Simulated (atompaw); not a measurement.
**A PAW (atompaw) potential for molybdenum, from input to tests**

Do these settings give a usable potential? It is generated, then checked for scattering, ghosts and hardness.

Program: atompaw 4.2.0.5. Reference atom: LDA (PW92), scalar-relativistic, spherical and spin-unpolarised. All values are calculated.

**1. The atom and the settings**

The settings as typed:

```
element                 : molybdenum (Mo, Z = 42)
type                    : PAW
frozen core             : [Ar] 3d10 4s2
valence charge          : 12
reference configuration : 4p6 4d5 5s1 5p0
partial waves           : 5s (bound); 5s channel at 0.7 Ry; 4p (bound); 5p (bound, empty); 4d (bound); 4d channel at 3.3 Ry
local potential         : troulliermartins scheme with l = 3 at -0.5 Ry, radius 2.40 bohr
core correction         : smooth core density matched at 1.80 bohr
augmentation charge     : sinc compensation charge, radius 2.55 bohr; PAW radius 2.65 bohr; waves and projectors: bloechl
```

**2. Generating the potential**

Mo.input reads:

```
Mo 42
LDA-PW scalarrelativistic loggrid 1500 logderivrange -5 5 251
5 5 4 0 0 0
5 0 1
5 1 0
4 2 5
0 0 0
c
c
c
c
v
c
c
v
v
c
v
2
2.65 2.55 2.40 1.80
y
0.7
n
n
y
3.3
n
bloechl sinc
3 -0.5 troulliermartins
PWSCFOUT
UPFDX 0.0125d0 UPFXMIN -7.d0 UPFZMESH 42.d0
END
```

On the command line:

```console
$ atompaw < Mo.input > Mo.log
```

Output in the file Mo (summary file):

```text
 Completed calculations for Mo (AE)

 Exchange-correlation type: LDA, Perdew-Wang correlation

 Radial integration grid is logarithmic 
 r0 =   2.0453037E-04 h =   8.5902757E-03   n =      1500 rmax =   8.0000000E+01

 Scalar relativistic calculation

 AEatom converged in  31 iterations
   nz     =  42.00
   delta  =       3.832326043253E-15

 All Electron Orbital energies:         
  n  l      occupancy      energy
  1  0      2.0000000E+00 -1.4549189E+03
  2  0      2.0000000E+00 -2.0553567E+02
  3  0      2.0000000E+00 -3.4942693E+01
  4  0      2.0000000E+00 -4.7351263E+00
  5  0      1.0000000E+00 -3.1766111E-01
  2  1      6.0000000E+00 -1.8388411E+02
  3  1      6.0000000E+00 -2.7847974E+01
  4  1      6.0000000E+00 -2.8363014E+00
  5  1      0.0000000E+00 -8.5319287E-02
  3  2      1.0000000E+01 -1.6265678E+01
  4  2      5.0000000E+00 -2.8904867E-01

 Total energy
   Total                    :    -8088.83861613943736

 ---
 Completed calculations for Mo (SC)

 Exchange-correlation type: LDA, Perdew-Wang correlation

 Radial integration grid is logarithmic 
 r0 =   2.0453037E-04 h =   8.5902757E-03   n =      1500 rmax =   8.0000000E+01

 Scalar relativistic calculation

 SCatom converged in   3 iterations
   nz     =  42.00
   delta  =       8.962206776918E-17

 Valence Electron Orbital energies:         
  n  l      occupancy      energy
   5  0      1.0000000E+00 -3.1766111E-01
   4  1      6.0000000E+00 -2.8363014E+00
   5  1      0.0000000E+00 -8.5319286E-02
   4  2      5.0000000E+00 -2.8904867E-01

 Total energy
   Total                    :    -8088.83861613858699
   Valence                  :     -315.40394026962360

 PAW parameters: 
       lmax =            2
         rc =    2.6649979122347718     
        irc =         1104
   rc_shape =    2.5529473814250387     
    rc_vloc =    2.4039461888973026     
    rc_core =    1.8105028958801881     
   Vloc: Norm-conserving Troullier-Martins with l= 3;e=  -5.0000E-01
   Projector type: Bloechl + Gram-Schmidt ortho.
   Sinc^2 compensation charge shape zeroed at   2.5529E+00

 Number of basis functions     6
 No.   n  nodes  l      Energy         Cp coeff         Occ
  1    5    4    0   -0.3176611E+00 -0.1471917E+02  0.1000000E+01
  2  999    5    0    0.7000000E+00 -0.5434951E+01  0.0000000E+00
  3    4    2    1   -0.2836301E+01 -0.9226686E+00  0.6000000E+01
  4    5    3    1   -0.8531929E-01 -0.1098201E+01  0.0000000E+00
  5    4    1    2   -0.2890487E+00 -0.1946679E+00  0.5000000E+01
  6  999    2    2    0.3300000E+01  0.1193455E+01  0.0000000E+00

 Eigenvalues of overlap operator (in the basis of projectors):
    1        1.46705593E-02
    2        7.54739812E-01
    3        9.27930006E-01
    4        3.16327045E+00
    5        3.87450666E+00
    6        1.64354665E+01

 Orbital leakage outside PAW augmentation regions
   orb  is_core?  %out_of_sphere
   1 0    T           0.00
   2 0    T           0.00
   3 0    T           0.00
   4 0    T           0.18
   5 0    F          73.64
   2 1    T           0.00
   3 1    T           0.00
   4 1    F           0.86
   5 1    F          92.26
   3 2    T           0.00
   4 2    F          20.55

 Summary of PAW energies
   Total valence energy     :   -315.40394105907961
   Smooth energy            :      1.65694481653739
   One center               :   -317.06088587561698
   Smooth kinetic           :     39.06354195912516
   Vloc energy              :    -26.67093141401559
   Smooth exch-corr         :    -13.48734818464537
   One-center xc            :   -224.92583711644249
```

Wall time 5.5 s (1 thread, shared host).

Partial waves on a coarse radial grid (AE all-electron, PS pseudo):

```tsv
r (bohr)	4d AE	4d PS
0.102	-0.1292	0.0014
0.204	-0.3133	0.0106
0.306	-0.3283	0.0343
0.408	-0.2091	0.0767
0.510	-0.0314	0.1388
0.612	0.1541	0.2181
0.713	0.3194	0.3084
0.815	0.4569	0.4043
0.917	0.5627	0.4971
1.019	0.6390	0.5794
1.121	0.6898	0.6460
1.223	0.7199	0.6941
1.325	0.7337	0.7233
1.427	0.7351	0.7352
1.529	0.7273	0.7329
1.631	0.7128	0.7200
1.733	0.6935	0.6998
1.835	0.6710	0.6753
1.937	0.6465	0.6489
2.038	0.6210	0.6220
2.140	0.5947	0.5950
2.242	0.5683	0.5684
2.344	0.5422	0.5422
2.446	0.5165	0.5165
2.548	0.4916	0.4916
2.650	0.4675	0.4675
```

**3. Scattering by logarithmic derivatives**

Taken from the files of the generation run. The phase is arctan(r·u′/u) with u = r·R, unwrapped, with energies in Ry. A pole is an energy at which the radial function vanishes at the test radius. The pseudo phase is shifted by a multiple of π to meet the all-electron one at the reference energy. Levels narrower than the energy grid can be missing from the poles. The last column is the largest difference on the grid between −1 and +1 Ry.

| channel | radius (bohr) | reference (Ry) | poles AE | poles PS | window around the reference with phases within 0.05 rad (Ry) | largest difference near zero (rad) |
| --- | --- | --- | --- | --- | --- | --- |
| s | 2.67 | -0.32 | -4.70, 2.45 | -1.98, 2.48 | -1.9 to 4.9 | 0.001 |
| p | 2.67 | -0.09 | -2.75, 3.65 | -2.75, 3.53 | the whole range | 0.006 |
| d | 2.67 | -0.29 | 0.20 | 0.20 | the whole range | 0.000 |

Phases (rad) along the scan:

```tsv
E (Ry)	p AE	p PS	d AE	d PS
-5.00	1.385	1.385	1.401	1.401
-4.52	1.371	1.371	1.392	1.392
-4.04	1.351	1.351	1.381	1.381
-3.56	1.315	1.315	1.368	1.368
-3.08	1.150	1.150	1.351	1.351
-2.60	-1.690	-1.690	1.329	1.329
-2.12	-1.785	-1.786	1.297	1.297
-1.64	-1.837	-1.837	1.247	1.247
-1.16	-1.894	-1.894	1.144	1.144
-0.68	-1.978	-1.978	0.760	0.760
-0.20	-2.126	-2.126	-1.174	-1.174
0.28	-2.463	-2.464	-1.608	-1.608
0.76	-3.299	-3.303	-1.747	-1.747
1.24	-4.085	-4.091	-1.863	-1.863
1.72	-4.396	-4.402	-2.030	-2.030
2.20	-4.536	-4.542	-2.403	-2.402
2.68	-4.617	-4.623	-3.370	-3.370
3.16	-4.671	-4.678	-4.140	-4.140
3.64	-4.712	-4.722	-4.412	-4.412
4.12	-4.747	-4.761	-4.535	-4.535
4.60	-4.780	-4.800	-4.607	-4.607
```

**4. Plane-wave convergence, by spherical Bessel functions**

A separate test, outside the generator: the pseudo-atom's Hamiltonian at the reference potential is diagonalised in spherical Bessel functions j_l(qr) that vanish at 20 bohr, with q² up to the cutoff.

All-electron valence levels (Ry): 5s -0.3177, 4p -2.8363, 5p -0.0853, 4d -0.2890. The lowest levels of each channel (Ry) by cutoff; the last column sums, over occupied levels, occupation times the distance from the level at 400 Ry. A positive value at high cutoff is not a bound level.

```tsv
cutoff (Ry)	s #1	s #2	p #1	p #2	d #1	f #1	Σ f·Δε (mRy)
8	-0.3172	0.0090	-2.1761	-0.0509	-0.0298	0.1072	5258.0
10	-0.3172	0.0086	-2.4413	-0.0618	-0.0882	0.1072	3374.8
15	-1.2802	-0.3172	-2.7686	-0.0788	-0.2056	0.1072	823.9
18	-1.8626	-0.3174	-2.8103	-0.0820	-0.2585	0.1072	309.1
21	-1.9447	-0.3175	-2.8281	-0.0839	-0.2762	0.1072	113.6
30	-1.9561	-0.3176	-2.8359	-0.0853	-0.2885	0.1072	5.1
35	-1.9674	-0.3176	-2.8360	-0.0853	-0.2890	0.1072	2.3
40	-1.9783	-0.3177	-2.8361	-0.0853	-0.2890	0.1072	1.6
45	-1.9837	-0.3177	-2.8362	-0.0853	-0.2890	0.1072	0.8
50	-1.9884	-0.3177	-2.8363	-0.0853	-0.2890	0.1072	0.4
55	-1.9896	-0.3177	-2.8363	-0.0853	-0.2890	0.1072	0.2
400	-1.9901	-0.3177	-2.8363	-0.0853	-0.2890	0.1072	0.0
```

The sum stays within 10 mRy from 30 Ry and within 1 mRy from 45 Ry. The sum leaves out empty levels, which can need more. Ghost test: ghost state, bound below the all-electron valence or empty levels of the same l: s at -27.1 eV.

**5. Outcome**

| quantity | value |
| --- | --- |
| cutoffs for 10 and 1 mRy, occupied levels | 30 Ry and 45 Ry |
| bound ghosts | s at -27.08 eV |
| largest phase difference near zero energy, channels read | 0.006 rad |
| lowest eigenvalue of the overlap (Bessel basis) | 0.005 (s) |
| share of valence orbitals outside the PAW sphere | 5s 74 %, 4p 1 %, 5p 92 %, 4d 21 % |
| UPF file | written |

**Reading.** A bound ghost (s) makes it unfit for use: electrons can fall into a state that the atom doesn't have. The overlap operator is nearly singular (0.005). The potential is soft on the atom at that tolerance: the looser tolerance needs 30 Ry. Near zero energy the phases of the channels with partial waves agree within 0.006 rad. All of this concerns the isolated atom, not yet a solid.
